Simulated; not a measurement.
# KHg: the cost of one run

Computed with an electronic-structure code (DFT PBE, scalar-relativistic, plane waves, PAW, unless a step's input says otherwise).

**1. The structure to begin with**

Symmetry: P2_1/m, No. 11, monoclinic system. The conventional cell has a = 4.587 Å, b = 4.583 Å, c = 6.341 Å, α = 90.00°, β = 95.86°, γ = 90.00°. K (site symmetry m) has 5 Hg at 2.86 to 3.30 Å as nearest neighbours. Around Hg (site symmetry m) lie 5 K at 2.86 to 3.30 Å.

As a file:

```cif
data_structure
_symmetry_space_group_name_H-M 'P2_1/m'
_symmetry_Int_Tables_number 11
_cell_length_a 4.5869
_cell_length_b 4.5829
_cell_length_c 6.3412
_cell_angle_alpha 90.000
_cell_angle_beta 95.856
_cell_angle_gamma 90.000
_cell_volume 132.61
loop_
_atom_site_label
_atom_site_type_symbol
_atom_site_symmetry_multiplicity
_atom_site_Wyckoff_symbol
_atom_site_fract_x
_atom_site_fract_y
_atom_site_fract_z
_atom_site_occupancy
K1 K 2 e 0.78233 0.75000 0.70061 1
Hg1 Hg 2 e 0.69887 0.75000 0.24717 1
```

The cell is invented: HoSb type (Fm-3m) distorted into a subgroup (P2_1/m, No. 11). Its size is a rough estimate.

**2. The guess as it stands, on a coarse mesh**

input.yaml reads:

```yaml
crystal:
  lattice:
    - [4.58688075, 0.0, 0.0]
    - [0.0, 4.58294866, 0.0]
    - [-0.64700874, 0.0, 6.30808984]
  atoms:
    - { symbol: K, position: [0.78232872, 0.75, 0.70060841] }
    - { symbol: K, position: [0.21767128, 0.25, 0.29939159] }
    - { symbol: Hg, position: [0.69886739, 0.75, 0.24716913] }
    - { symbol: Hg, position: [0.30113261, 0.25, 0.75283087] }
basis:
  ecutwfc: 420
kpoints:
  mp_grid: { grid: [4, 4, 4] }
hamiltonian:
  xc: pbe
scf:
  occupations: { method: gaussian, width: 0.1 }
  lower_state_search: "off"
output:
  forces: true
  stress: true
  eigenvalues: true
```

On the command line:

```bash
> dft run input.yaml --threads 1 --pin off --max-ram 2560MiB --backend cpu --events-out ev --progress --plain --runs-dir out
```

Q: Estimate wall time and peak memory on 1 thread of Arm Neoverse V2, shared host.

About 6 s, with a peak of 0.4 GiB.
